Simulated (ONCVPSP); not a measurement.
# An ONCV potential for Ir, from input to tests

Task: generate the file, and judge it by its errors in other configurations, its logarithmic derivatives, its ghosts and its cutoff.

The numbers are computed with ONCVPSP 4.0.1 (LDA (Perdew-Wang 92), scalar-relativistic, spin-unpolarised reference atom).

### 1 Settings

Typed settings, in words:

```
element                 : iridium (Ir, Z = 77)
type                    : optimised norm-conserving Vanderbilt (ONCV)
frozen core             : [Kr] 4d10
valence charge          : 31
reference configuration : 4f14 5s2 5p6 5d7 6s2
partial waves           : 5s+6s: rc 1.35 bohr, ncon 4, nbas 7, qcut 7.4 1/bohr, 2 projectors; 5p: rc 1.55 bohr, ncon 3, nbas 7, qcut 10.6 1/bohr, 2 projectors, debl 3.5 Ha; 5d: rc 1.55 bohr, ncon 5, nbas 8, qcut 5.7 1/bohr, 2 projectors, debl 1 Ha; 4f: rc 0.65 bohr, ncon 3, nbas 8, qcut 29.3 1/bohr, 2 projectors, debl 1.9 Ha
local potential         : polynomial inside 0.65 bohr (lpopt 5, dvloc0 0 Ha)
core correction         : not asked for
```

The nodes and maxima of the atom's own shells, from an earlier all-electron run, set the scale for the radii.

All-electron outer shells of the reference configuration (LDA (PZ), scalar-relativistic, ld1.x):

```csv
shell,level (eV),outermost node (bohr),outermost maximum (bohr)
4d,-290.88,0.21,0.42
5s,-98.30,0.50,0.89
4f,-62.55,–,0.39
5p,-54.92,0.54,1.01
5d,-7.36,0.59,1.31
6s,-6.59,1.17,2.38
6p,-1.35,1.39,3.43
```

### 2 Generating the potential

File Ir.dat:

```
# ATOM AND REFERENCE CONFIGURATION
# atsym  z   nc   nv     iexc    psfile
  Ir 77.00    9    5  -001012      upf
#
#   n    l    f
    1    0    2.00
    2    0    2.00
    2    1    6.00
    3    0    2.00
    3    1    6.00
    3    2   10.00
    4    0    2.00
    4    1    6.00
    4    2   10.00
    4    3   14.00
    5    0    2.00
    5    1    6.00
    5    2    7.00
    6    0    2.00
#
# PSEUDOPOTENTIAL AND OPTIMIZATION
# lmax
    3
#
#   l,   rc,      ep,       ncon, nbas, qcut
    0    1.35    0.00    4    7    7.40
    1    1.55    0.00    3    7   10.60
    2    1.55    0.00    5    8    5.70
    3    0.65    0.00    3    8   29.30
#
# LOCAL POTENTIAL
# lloc, lpopt,  rc(5),   dvloc0
    4    5    0.65    0.00
#
# VANDERBILT-KLEINMAN-BYLANDER PROJECTORs
# l, nproj, debl
    0    2    0.40
    1    2    3.50
    2    2    1.00
    3    2    1.90
#
# MODEL CORE CHARGE
# icmod, fcfact, rcfact
    0    0.00    0.00
#
# LOG DERIVATIVE ANALYSIS
# epsh1, epsh2, depsh
   -5.00    5.00    0.04
#
# OUTPUT GRID
# rlmax, drl
    6.00    0.01
#
# TEST CONFIGURATIONS
# ncnf
    4
# nvcnf
#   n    l    f
    5
    4    3   14.00
    5    0    2.00
    5    1    6.00
    5    2    7.00
    6    0    1.00
#
    5
    4    3   14.00
    5    0    2.00
    5    1    6.00
    5    2    7.00
    6    0    0.00
#
    5
    4    3   14.00
    5    0    2.00
    5    1    6.00
    5    2    6.00
    6    0    0.00
#
    5
    4    3   14.00
    5    0    2.00
    5    1    6.00
    5    2    8.00
    6    0    1.00
#
```

Launch:

```sh
$ oncvpsp.x < Ir.dat > Ir.out
```

What the program wrote to Ir.out (without the consistency checks and plot data):

```text
ONCVPSP  (Optimized Norm-Conservinng Vanderbilt PSeudopotential)
scalar-relativistic version 4.0.1

#   n    l    f        energy (Ha)
    1    0    2.00    -2.7957567E+03
    2    0    2.00    -4.8911782E+02
    2    1    6.00    -4.2505080E+02
    3    0    2.00    -1.1438594E+02
    3    1    6.00    -9.5657045E+01
    3    2   10.00    -7.5016426E+01
    4    0    2.00    -2.4377146E+01
    4    1    6.00    -1.8232964E+01
    4    2   10.00    -1.0689155E+01
    4    3   14.00    -2.2982629E+00
    5    0    2.00    -3.6123748E+00
    5    1    6.00    -2.0184380E+00
    5    2    7.00    -2.7031258E-01
    6    0    2.00    -2.4196379E-01

Reference configufation results
  iterations    25
  all-electron total energy (Ha)   -1.78174959D+04

Begin loop to  construct optimized pseudo wave functions
and semi-local pseudopoentials for all angular momenta

Calculating optimized projector #   1

 for l=   0

    Fraction of norm inside rc  0.877732
    Optimizing pswf for qcut=   7.41 a_B^-1,  ecut=  27.47 Ha
    Residual kinetic energy error=  6.27D-04 Ha

    Energy error per electron        Cutoff
         Ha          eV             Ha
         0.01000     0.27211       21.18
         0.00100     0.02721       26.48
         0.00010     0.00272       61.96
         0.00001     0.00027       82.98

Calculating optimized projector #   2

 for l=   0

    Fraction of norm inside rc  0.043725
    Optimizing pswf for qcut=   7.41 a_B^-1,  ecut=  27.47 Ha
    Residual kinetic energy error=  2.55D-04 Ha

    Energy error per electron        Cutoff
         Ha          eV             Ha
         0.01000     0.27211       17.84
         0.00100     0.02721       24.22
         0.00010     0.00272       36.55
         0.00001     0.00027       73.24

   Wellstate for l =  1  n =  7
     eigenvalue =   1.4816
     asymptotic potential =   1.9816
     half-point radius =  3.7231

Calculating optimized projector #   1

 for l=   1

    Fraction of norm inside rc  0.865532
    Optimizing pswf for qcut=  10.61 a_B^-1,  ecut=  56.30 Ha
    Residual kinetic energy error=  4.99D-08 Ha

    Energy error per electron        Cutoff
         Ha          eV             Ha
         0.01000     0.27211       26.33
         0.00100     0.02721       34.98
         0.00010     0.00272       41.68
         0.00001     0.00027       46.71

Calculating optimized projector #   2

 for l=   1

    Fraction of norm inside rc  0.063137
    Optimizing pswf for qcut=  10.61 a_B^-1,  ecut=  56.30 Ha
    Residual kinetic energy error=  2.31D-08 Ha

    Energy error per electron        Cutoff
         Ha          eV             Ha
         0.01000     0.27211       20.66
         0.00100     0.02721       31.94
         0.00010     0.00272       39.55
         0.00001     0.00027       45.35

   Wellstate for l =  2  n =  6
     eigenvalue =   0.7297
     asymptotic potential =   1.2297
     half-point radius =  3.9893

Calculating optimized projector #   1

 for l=   2

    Fraction of norm inside rc  0.490853
    Optimizing pswf for qcut=   5.70 a_B^-1,  ecut=  16.22 Ha
    Residual kinetic energy error=  2.09D-03 Ha

    Energy error per electron        Cutoff
         Ha          eV             Ha
         0.01000     0.27211       13.53
         0.00100     0.02721       17.45
         0.00010     0.00272       32.27
         0.00001     0.00027       59.28

Calculating optimized projector #   2

 for l=   2

    Fraction of norm inside rc  0.131478
    Optimizing pswf for qcut=   5.70 a_B^-1,  ecut=  16.22 Ha
    Residual kinetic energy error=  1.33D-03 Ha

    Energy error per electron        Cutoff
         Ha          eV             Ha
         0.01000     0.27211       12.68
         0.00100     0.02721       16.57
         0.00010     0.00272       24.88
         0.00001     0.00027       47.43

WARNING wellstate: negative energy specified for n= 5 l=  3
WARNING scattering state with energy  0.25000000
WARNING will be used for the first projector

   Wellstate for l =  3  n =  5
     eigenvalue =   0.2500
     asymptotic potential =   0.7500
     half-point radius = 12.1849

Calculating optimized projector #   1

 for l=   3

    Fraction of norm inside rc  0.738322
    Optimizing pswf for qcut=  29.28 a_B^-1,  ecut= 428.53 Ha
    Residual kinetic energy error=  3.12D-07 Ha

    Energy error per electron        Cutoff
         Ha          eV             Ha
         0.01000     0.27211      292.27
         0.00100     0.02721      333.46
         0.00010     0.00272      365.43
         0.00001     0.00027      393.16

Calculating optimized projector #   2

 for l=   3

    Fraction of norm inside rc  0.000132
    Optimizing pswf for qcut=  29.28 a_B^-1,  ecut= 428.53 Ha
    Residual kinetic energy error=  1.08D-10 Ha

    Energy error per electron        Cutoff
         Ha          eV             Ha
         0.01000     0.27211        2.42
         0.00100     0.02721      131.14
         0.00010     0.00272      209.04
         0.00001     0.00027      268.56

Construct Vanderbilt / Kleinmman-Bylander projectors

B matrix Hermiticity error, ll=   0
   1   2    5.7009E-04

  Orthonormal projector coefficients  3.4341E+01  3.0569E+00

B matrix Hermiticity error, ll=   1
   1   2   -5.3504E-04

  Orthonormal projector coefficients  2.5845E+01  2.0541E+00

B matrix Hermiticity error, ll=   2
   1   2    1.1948E-04

  Orthonormal projector coefficients  1.4840E+01  1.0478E+00

B matrix Hermiticity error, ll=   3
   1   2    5.3115E-05

  Orthonormal projector coefficients -5.8782E+01 -1.4225E+01

Pseudoatom total energy -483.663260

Diagnostic tests using Vanderbilt-Kleinman-Bylander pseudopotentials
  1 or more projectors used as specified by nproj input data

   l    rcore       rmatch      e in        delta e   norm test  slope test

   0   1.3506593   1.3916682  -3.6123748  -0.0000027   1.0002611   1.0002672
   0   1.3506593   1.3916682  -0.2419638   0.0000113   1.0000896   1.0000760

   1   1.5591839   1.6065241  -2.0184380   0.0000194   1.0002965   1.0003178
   1   1.5591839   1.6065241   1.4815620   0.0000977   1.0003612   1.0003612

   2   1.5591839   1.6065241  -0.2703126   0.0000016   1.0000942   1.0001071
   2   1.5591839   1.6065241   0.7296874   0.0000040   1.0002906   1.0002906

   3   0.6510168   0.6707830  -2.2982629   0.0000611   1.0007262   1.0006290
   3   0.6510168   0.6707830   0.2500000  -0.0002136   1.0011941   1.0011941

 Testing for bound ghosts
   n   l    E NL Schr. Eq   E Basis Diag.   E Cutoff

       0                      -24.372574    103.96  WARNING - GHOST(-)
   1   0       -3.612378       -3.612355    103.96
   2   0       -0.241953       -0.112988    103.96

       1                       -3.416226     91.98  WARNING - GHOST(-)
   2   1       -2.018419       -2.018392     91.98

   3   2       -0.270311       -0.263801    141.47

   4   3       -2.298202       -2.291192    917.13

 Testing for highly-localized positive-energy ghosts
       l    <radius>/rc     E Basis Diag.   E Cutoff

       2        0.688702        7.933551    141.47  WARNING - GHOST(+)

Test configuration 0

   n   l     f        eae           eps        diff
   1   0  2.0000-2795.75671994
   2   0  2.0000 -489.11781967
   2   1  6.0000 -425.05079746
   3   0  2.0000 -114.38593670
   3   1  6.0000  -95.65704526
   3   2 10.0000  -75.01642624
   4   0  2.0000  -24.37714647
   4   1  6.0000  -18.23296441
   4   2 10.0000  -10.68915483
   4   3 14.0000   -2.29826286   -2.29820180    6.11D-05
   5   0  2.0000   -3.61237485   -3.61237752   -2.67D-06
   5   1  6.0000   -2.01843801   -2.01841865    1.94D-05
   5   2  7.0000   -0.27031258   -0.27031100    1.58D-06
   6   0  2.0000   -0.24196379   -0.24195252    1.13D-05

    Total energies and differences
      AE_ref= -1.78174959D+04  AE_tst= -1.78174959D+04  dif=  0.00D+00
      PS_ref= -4.83663260D+02  PS_tst= -4.83663260D+02  dif=  1.99D-12
      PSP excitation error= -1.99D-12

Test configuration 1

   n   l     f        eae           eps        diff
   1   0  2.0000-2796.06595495
   2   0  2.0000 -489.42475896
   2   1  6.0000 -425.35780450
   3   0  2.0000 -114.69331490
   3   1  6.0000  -95.96442441
   3   2 10.0000  -75.32360566
   4   0  2.0000  -24.68475077
   4   1  6.0000  -18.54055635
   4   2 10.0000  -10.99666975
   4   3 14.0000   -2.60579595   -2.60801166   -2.22D-03
   5   0  2.0000   -3.92038339   -3.92075856   -3.75D-04
   5   1  6.0000   -2.32715227   -2.32722741   -7.51D-05
   5   2  7.0000   -0.57273589   -0.57270183    3.41D-05
   6   0  1.0000   -0.51113844   -0.51116780   -2.94D-05

    Total energies and differences
      AE_ref= -1.78174959D+04  AE_tst= -1.78171219D+04  dif=  3.74D-01
      PS_ref= -4.83663260D+02  PS_tst= -4.83289111D+02  dif=  3.74D-01
      PSP excitation error= -1.35D-04

Test configuration 2

   n   l     f        eae           eps        diff
   1   0  2.0000-2796.41503036
   2   0  2.0000 -489.77069566
   2   1  6.0000 -425.70384221
   3   0  2.0000 -115.03952701
   3   1  6.0000  -96.31063823
   3   2 10.0000  -75.66959615
   4   0  2.0000  -25.03109912
   4   1  6.0000  -18.88687292
   4   2 10.0000  -11.34286169
   4   3 14.0000   -2.95188843   -2.95703221   -5.14D-03
   5   0  2.0000   -4.26612669   -4.26702117   -8.94D-04
   5   1  6.0000   -2.67292577   -2.67315037   -2.25D-04
   5   2  7.0000   -0.90804866   -0.90798778    6.09D-05

    Total energies and differences
      AE_ref= -1.78174959D+04  AE_tst= -1.78164662D+04  dif=  1.03D+00
      PS_ref= -4.83663260D+02  PS_tst= -4.82633121D+02  dif=  1.03D+00
      PSP excitation error= -4.17D-04

Test configuration 3

   n   l     f        eae           eps        diff
   1   0  2.0000-2796.93687982
   2   0  2.0000 -490.29433383
   2   1  6.0000 -426.22746969
   3   0  2.0000 -115.56050609
   3   1  6.0000  -96.83161825
   3   2 10.0000  -76.19108913
   4   0  2.0000  -25.55086473
   4   1  6.0000  -19.40656452
   4   2 10.0000  -11.86248938
   4   3 14.0000   -3.47051187   -3.47232220   -1.81D-03
   5   0  2.0000   -4.77608370   -4.77656981   -4.86D-04
   5   1  6.0000   -3.17335522   -3.17348077   -1.26D-04
   5   2  6.0000   -1.36676075   -1.36670489    5.59D-05

    Total energies and differences
      AE_ref= -1.78174959D+04  AE_tst= -1.78153327D+04  dif=  2.16D+00
      PS_ref= -4.83663260D+02  PS_tst= -4.81499437D+02  dif=  2.16D+00
      PSP excitation error= -5.87D-04

Test configuration 4

   n   l     f        eae           eps        diff
   1   0  2.0000-2795.66340581
   2   0  2.0000 -489.02043951
   2   1  6.0000 -424.95355160
   3   0  2.0000 -114.28971961
   3   1  6.0000  -95.56083165
   3   2 10.0000  -74.91979557
   4   0  2.0000  -24.28131348
   4   1  6.0000  -18.13709887
   4   2 10.0000  -10.59315230
   4   3 14.0000   -2.20254321   -2.20679415   -4.25D-03
   5   0  2.0000   -3.51993099   -3.52065290   -7.22D-04
   5   1  6.0000   -1.93142778   -1.93159553   -1.68D-04
   5   2  8.0000   -0.20746911   -0.20741596    5.31D-05
   6   0  1.0000   -0.21434657   -0.21440044   -5.39D-05

    Total energies and differences
      AE_ref= -1.78174959D+04  AE_tst= -1.78175063D+04  dif= -1.04D-02
      PS_ref= -4.83663260D+02  PS_tst= -4.83673461D+02  dif= -1.02D-02
      PSP excitation error= -1.83D-04
```

Run time: 6.5 s. Hardware: 1 thread of Intel Xeon Platinum 8375C at 2.90GHz, shared host.

The projector energies used in the f channel were -2.298, 0.250 Ha; the program set a typed value aside.

Partial waves on a coarse radial grid (AE all-electron, PS pseudo):

```csv
r (bohr),5s AE,5s PS
0.078,-0.0595,0.0499
0.155,0.4376,0.1114
0.232,-0.1639,0.1940
0.310,-0.6341,0.3027
0.388,-0.5791,0.4344
0.465,-0.2032,0.5796
0.542,0.2559,0.7293
0.620,0.6635,0.8733
0.698,0.9567,0.9967
0.775,1.1297,1.0878
0.852,1.2046,1.1405
0.930,1.2042,1.1508
1.008,1.1519,1.1194
1.085,1.0685,1.0538
1.162,0.9685,0.9640
1.240,0.8610,0.8603
1.318,0.7547,0.7545
1.395,0.6553,0.6551
1.472,0.5640,0.5638
1.550,0.4808,0.4806
1.628,0.4074,0.4073
1.705,0.3441,0.3440
1.782,0.2895,0.2894
1.860,0.2421,0.2421
1.938,0.2019,0.2018
2.015,0.1682,0.1682
```

### 3 The configuration tests of the same run

The tests as a table, with energies relative to 4f14 5s2 5p6 5d7 6s2.

```tsv
valence configuration	charge	ΔE all-electron (eV)	error AE − PS (meV)
4f14 5s2 5p6 5d7 6s1	+1	10.177	-3.7
4f14 5s2 5p6 5d7 6s0	+2	28.020	-11
4f14 5s2 5p6 5d6 6s0	+3	58.865	-16
4f14 5s2 5p6 5d8 6s1	0	-0.283	-5.0
```

### 4 Logarithmic derivatives

Taken from the files of the generation run. The phase is arctan(r·R′/R) of the radial function R, unwrapped, with energies in Ha. A pole is an energy at which the radial function vanishes at the test radius. The pseudo phase is shifted by a multiple of π to meet the all-electron one at the reference energy. Levels narrower than the energy grid can be missing from the poles. The last column is the largest difference on the grid between −0.5 and +0.5 Ha.

| channel | radius (bohr) | reference (Ha) | poles AE | poles PS | window around the reference with phases within 0.05 rad (Ha) | largest difference near zero (rad) |
| --- | --- | --- | --- | --- | --- | --- |
| s | 1.37 | -0.24 | -2.27 | -2.27 | the whole range | 0.000 |
| p | 1.58 | -2.02 | -1.06 | -3.41, -1.06 | above -3.4 | 0.000 |
| d | 1.58 | -0.27 | 1.78 | 1.78 | below 5.0 | 0.000 |
| f | 0.66 | -2.30 | 2.80 | 2.80 | the whole range | 0.000 |

Phases (rad) along the scan:

| E (Ha) | f AE | f PS | s AE | s PS |
| --- | --- | --- | --- | --- |
| -4.96 | -0.444 | -0.445 | 0.130 | 0.130 |
| -4.48 | -0.615 | -0.615 | -0.630 | -0.630 |
| -4.00 | -0.767 | -0.767 | -1.101 | -1.101 |
| -3.52 | -0.896 | -0.896 | -1.328 | -1.328 |
| -3.04 | -1.006 | -1.006 | -1.453 | -1.453 |
| -2.56 | -1.098 | -1.098 | -1.533 | -1.533 |
| -2.08 | -1.175 | -1.175 | -1.592 | -1.592 |
| -1.60 | -1.241 | -1.241 | -1.639 | -1.639 |
| -1.12 | -1.297 | -1.297 | -1.681 | -1.681 |
| -0.64 | -1.346 | -1.346 | -1.720 | -1.720 |
| -0.16 | -1.388 | -1.388 | -1.760 | -1.760 |
| 0.32 | -1.426 | -1.426 | -1.804 | -1.804 |
| 0.80 | -1.459 | -1.459 | -1.854 | -1.854 |
| 1.28 | -1.490 | -1.490 | -1.915 | -1.915 |
| 1.76 | -1.517 | -1.517 | -1.995 | -1.995 |
| 2.24 | -1.543 | -1.543 | -2.107 | -2.108 |
| 2.72 | -1.567 | -1.567 | -2.275 | -2.278 |
| 3.20 | -1.589 | -1.589 | -2.544 | -2.550 |
| 3.68 | -1.610 | -1.610 | -2.959 | -2.971 |
| 4.16 | -1.631 | -1.631 | -3.451 | -3.467 |
| 4.64 | -1.650 | -1.650 | -3.841 | -3.856 |

### 5 Convergence and ghost test

Read off the output, the cutoffs (Ha) at which the residual kinetic energy of the hardest occupied pseudo-wave falls to 1 and 0.1 mHa per electron: 333 Ha and 365 Ha.

The program's own ghost test: GHOST(-) flagged for s at -663.2 eV, p at -93.0 eV; GHOST(+) flagged for d at 215.9 eV.

Cutoff (Ha) at which the first wave of each channel reaches a given error (Ha per electron):

```csv
error,s,p,d,f
1.0e-02,21.2,26.3,13.5,292.3
3.2e-03,23.7,31.1,15.5,312.7
1.0e-03,26.5,35.0,17.5,333.5
3.2e-04,38.0,38.5,24.6,351.0
1.0e-04,62.0,41.7,32.3,365.4
3.2e-05,69.5,44.4,50.6,380.7
1.0e-05,83.0,46.7,59.3,393.2
```

### 6 Results

| quantity | value |
| --- | --- |
| cutoffs for 1 and 0.1 mHa per electron, occupied waves | 333 Ha and 365 Ha |
| bound ghosts | s at -663.21 eV, p at -92.96 eV |
| GHOST(+) flags | d at 216 eV |
| largest test error (AE − PS) | -16 meV, for 4f14 5s2 5p6 5d6 6s0 |
| largest phase difference near zero energy, channels read | 0.000 rad |
| projector energies reset by the program | f: -2.298, 0.250 Ha |

**Reading.** A bound ghost (s, p) makes it unfit for use: electrons can fall into a state that the atom doesn't have. Close by lies the frozen 4s level (-663.3 eV). By total energies transferability is good: the largest error is 16 meV on 58.9 eV, for 4f14 5s2 5p6 5d6 6s0. Atomic tests can pass in spite of a ghost, since they solve only for the levels asked. By its cutoff, 333 Ha for the looser tolerance, it is very hard. At the looser tolerance the 4f wave is the slowest; 5p needs 35 Ha. Near zero energy the phases of the channels with partial waves agree within 0.001 rad. The pseudo curves have a pole with no partner nearby in the atom's: p at -3.41 Ha. The program also flags highly localised states, GHOST(+) (d).
